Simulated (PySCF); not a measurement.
# C5H3ClNOP: reorganisation energies

What do calculations give for the reorganisation energies of C5H3ClNOP (`N#CC1=CC=C(Cl)[P@@H]1=O`)?

Programs: PySCF 2.14.0, with routines of our own; each step states its level. All values are computed. Atoms count from 0.

## 1. The starting structure

12 atoms, charge 0, multiplicity 1; geometry from: GFN2-xTB.

## 2. Optimising the geometry at PBE0/def2-SV(P)

Job settings and geometry (Å):

```
{"job": {"xc": "PBE0", "basis": "def2-SV(P)", "grid": 1, "kind": "geom"}, "charge": 0, "multiplicity": 1}
N      3.511425     0.394036    -0.195902
C      2.365818     0.337310    -0.150526
C      0.974341     0.243246    -0.093800
C      0.080048     1.111008    -0.622152
C     -1.311140     0.774323    -0.441147
C     -1.514006    -0.368916     0.238580
Cl    -2.991292    -1.085713     0.638713
P      0.082852    -1.143493     0.689721
O      0.331596    -1.488202     2.082504
H      0.367180     2.012650    -1.141578
H     -2.094403     1.411133    -0.817034
H      0.198778    -2.198067    -0.213407
```

The run is started by

```sh
OMP_NUM_THREADS=1 python excited_run.py task.json out
```

One launch serves the whole session: the jobs run in the order shown.

The program printed:

```text
step   0  E = -1122.65562003  max force = 0.039171
step   1  E = -1122.65906609  max force = 0.004606
step   2  E = -1122.65915385  max force = 0.000808
step   3  E = -1122.65916032  max force = 0.000430
optimisation converged
```

It took 23 s on 1 thread of Arm Neoverse V2, shared host; peak memory 0.61 GiB.

Step by step:

```
step  energy from step 0 (eV)  largest force component (eV/Å)
   0                   0.0000                          2.0143
   1                  -0.0938                          0.2369
   2                  -0.0962                          0.0415
   3                  -0.0963                          0.0221
```

Distances of close pairs at the start and the end, largest changes first:

```
  bond  before (Å)  after (Å)  change (Å)
P7–H11       1.393      1.430      +0.037
 P7–O8       1.456      1.486      +0.029
 C3–C4       1.443      1.464      +0.021
 C1–C2       1.396      1.413      +0.017
C4–H10       1.077      1.093      +0.016
 C3–H9       1.079      1.094      +0.015
 N0–C1       1.148      1.161      +0.013
C5–Cl6       1.690      1.698      +0.008
```

The final coordinates are the input of the step that follows.

```
                         at the end point                value
  point group (found at 0.08 Å tolerance)                   C1
rotational constants (GHz, main isotopes)  2.715, 0.760, 0.610
                        dipole moment (D)                 5.90
```

## 3. Relaxation after adding or removing an electron (C₅H₃ClNOP+ (doublet)): UKS PBE0/def2-SV(P)

Job settings and geometry (Å):

```
{"job": {"kind": "ionopt", "ions": [1], "xc": "PBE0", "basis": "def2-SV(P)", "grid": 1}, "charge": 1, "multiplicity": 2}
N      2.935780    -0.130672     0.014614
C      1.776776    -0.195624     0.050621
C      0.369786    -0.310231     0.102864
C     -0.531798     0.532220    -0.462323
C     -1.942928     0.196254    -0.266371
C     -2.142198    -0.923989     0.456625
Cl    -3.632165    -1.611668     0.892775
P     -0.532292    -1.676711     0.926105
O     -0.258839    -2.039701     2.340511
H     -0.238552     1.416121    -1.036924
H     -2.747012     0.814413    -0.674460
H     -0.419371    -2.735072    -0.028967
```

Level: UKS PBE0/def2-SV(P) geometry optimisation of the ion from the geometry of its parent, gas phase.

The program printed:

```text
step       E/Eh        max force   <S^2>
  0   -1122.30752179   0.063309   0.7682
  1   -1122.31683457   0.008845   0.7772
  2   -1122.31752818   0.007810   0.7767
  3   -1122.31770753   0.004176   0.7769
  4   -1122.31782712   0.001653   0.7770
  5   -1122.31786301   0.000653   0.7769
  6   -1122.31787381   0.000328   0.7769
optimisation converged
```

Wall time 83 s (1 thread of Arm Neoverse V2, shared host); peak memory 0.66 GiB.

Key values:

```
             quantity    value
geometry moved (RMSD)  0.067 Å
                 ⟨S²⟩    0.777
```

Bonds of the start that changed most:

```
  bond  start (Å)  end (Å)
C5–Cl6      1.698    1.649
 C3–C4      1.464    1.415
 C4–C5      1.348    1.393
 C2–C3      1.357    1.398
 C5–P7      1.838    1.865
 P7–C2      1.833    1.854
```

Mulliken spin populations:

```
atom  value (e)
  N0       0.30
  C1      -0.18
  C2       0.45
  C3      -0.07
  C4       0.15
  C5       0.22
 Cl6       0.14
  P7      -0.03
  O8       0.03
  H9       0.00
 H10      -0.01
 H11       0.00
```

## 4. Relaxation after adding or removing an electron (C5H3ClNOP− (doublet)): UKS PBE0/def2-SV(P)

The job, as its differences from that of step 3:

```diff
@@ -1,2 +1,2 @@
-{"job": {"kind": "ionopt", "ions": [1], "xc": "PBE0", "basis": "def2-SV(P)", "grid": 1}, "charge": 1, "multiplicity": 2}
+{"job": {"kind": "ionopt", "ions": [-1], "xc": "PBE0", "basis": "def2-SV(P)", "grid": 1}, "charge": -1, "multiplicity": 2}
 N      2.935780    -0.130672     0.014614
```

With the program's defaults for keys left out, this is: UKS PBE0/def2-SV(P) geometry optimisation of the ion from the geometry of its parent, gas phase.

The program printed:

```text
step       E/Eh        max force   <S^2>
  0   -1122.71305601   0.082428   0.7576
  1   -1122.72419045   0.016527   0.7599
  2   -1122.72702976   0.004894   0.7593
  3   -1122.72743861   0.002410   0.7590
  4   -1122.72742336   0.004323   0.7591
  5   -1122.72755074   0.000590   0.7590
  6   -1122.72755762   0.000338   0.7591
optimisation converged
```

Run time: 87 s. Hardware: 1 thread of Arm Neoverse V2, shared host; peak memory 0.73 GiB.

From this job:

```
             quantity    value
geometry moved (RMSD)  0.075 Å
                 ⟨S²⟩    0.759
```

Bonds of the start that changed most:

```
  bond  start (Å)  end (Å)
 C2–C3      1.357    1.415
 C3–C4      1.464    1.411
 C4–C5      1.348    1.389
 C5–P7      1.838    1.801
C5–Cl6      1.698    1.734
 P7–C2      1.833    1.799
```

## 5. Reorganisation energies: UKS PBE0/def2-SV(P)

The job, as its differences from that of step 4:

```diff
@@ -1,2 +1,2 @@
-{"job": {"kind": "ionopt", "ions": [-1], "xc": "PBE0", "basis": "def2-SV(P)", "grid": 1}, "charge": -1, "multiplicity": 2}
+{"job": {"kind": "reorg", "ions": [1, -1], "xc": "PBE0", "basis": "def2-SV(P)", "grid": 1}, "charge": 0, "multiplicity": 1}
 N      2.935780    -0.130672     0.014614
```

With the program's defaults for keys left out, this is: UKS PBE0/def2-SV(P) four-point reorganisation energy, gas phase.

The program printed:

```text
final grid: 56344 points
cycle   1  E = -1122.4316859527  dE =  1.767e+00  |g| = 9.991e-01  |ddm| = 4.635e+00
cycle   2  E = -1120.0834062552  dE =  2.348e+00  |g| = 3.128e+00  |ddm| = 4.760e+00
cycle   3  E = -1122.6314514634  dE = -2.548e+00  |g| = 3.125e-01  |ddm| = 4.049e+00
cycle   4  E = -1122.6370709342  dE = -5.619e-03  |g| = 3.082e-01  |ddm| = 8.927e-01
cycle   5  E = -1122.6574012233  dE = -2.033e-02  |g| = 8.554e-02  |ddm| = 3.212e-01
cycle   6  E = -1122.6589857831  dE = -1.585e-03  |g| = 2.617e-02  |ddm| = 9.530e-02
cycle   7  E = -1122.6591302701  dE = -1.445e-04  |g| = 1.051e-02  |ddm| = 3.716e-02
cycle   8  E = -1122.6591583492  dE = -2.808e-05  |g| = 2.751e-03  |ddm| = 1.480e-02
cycle   9  E = -1122.6591601941  dE = -1.845e-06  |g| = 6.718e-04  |ddm| = 4.394e-03
cycle  10  E = -1122.6591603069  dE = -1.128e-07  |g| = 2.410e-04  |ddm| = 1.565e-03
cycle  11  E = -1122.6591603217  dE = -1.473e-08  |g| = 5.680e-05  |ddm| = 4.437e-04
cycle  12  E = -1122.6591603224  dE = -6.812e-10  |g| = 2.389e-05  |ddm| = 9.232e-05
converged SCF energy = -1122.6591603224

hole transfer: vertical 9.5068 eV, relaxation of the ion converged
  adiabatic 9.2869 eV, lambda(ion) 0.2199, lambda(parent) 0.2321, total 0.4520 eV

electron transfer: vertical 1.5837 eV, relaxation of the ion converged
  adiabatic 1.8612 eV, lambda(ion) 0.2775, lambda(parent) 0.2776, total 0.5551 eV
```

Run time: 4.5 s. Hardware: 1 thread of Arm Neoverse V2, shared host; peak memory 0.62 GiB.

## 6. Summary of results

| quantity | value |
| --- | --- |
| point group | C1 |
| rotational constants (main isotopes) | 2.71, 0.76, 0.61 GHz |
| geometry moved (RMSD) (step 3, UKS PBE0/def2-SV(P)) | 0.067 Å |
| geometry moved (RMSD) (step 4, UKS PBE0/def2-SV(P)) | 0.075 Å |
| hole reorganisation energy (step 5, UKS PBE0/def2-SV(P)) | 0.4520 eV |
| electron reorganisation energy (step 5, UKS PBE0/def2-SV(P)) | 0.5551 eV |

In words: Relaxing lowered the energy by 0.096 eV in 3 steps; the close pair that moved most is P7–H11, from 1.393 to 1.430 Å. No frequency check was run at this level, so the end point may be a saddle. In step 3 (relaxation after adding or removing an electron), among the bonds C5–Cl6 changes most, from 1.698 to 1.649 Å. In step 4 (relaxation after adding or removing an electron), among the bonds C2–C3 changes most, from 1.357 to 1.415 Å.
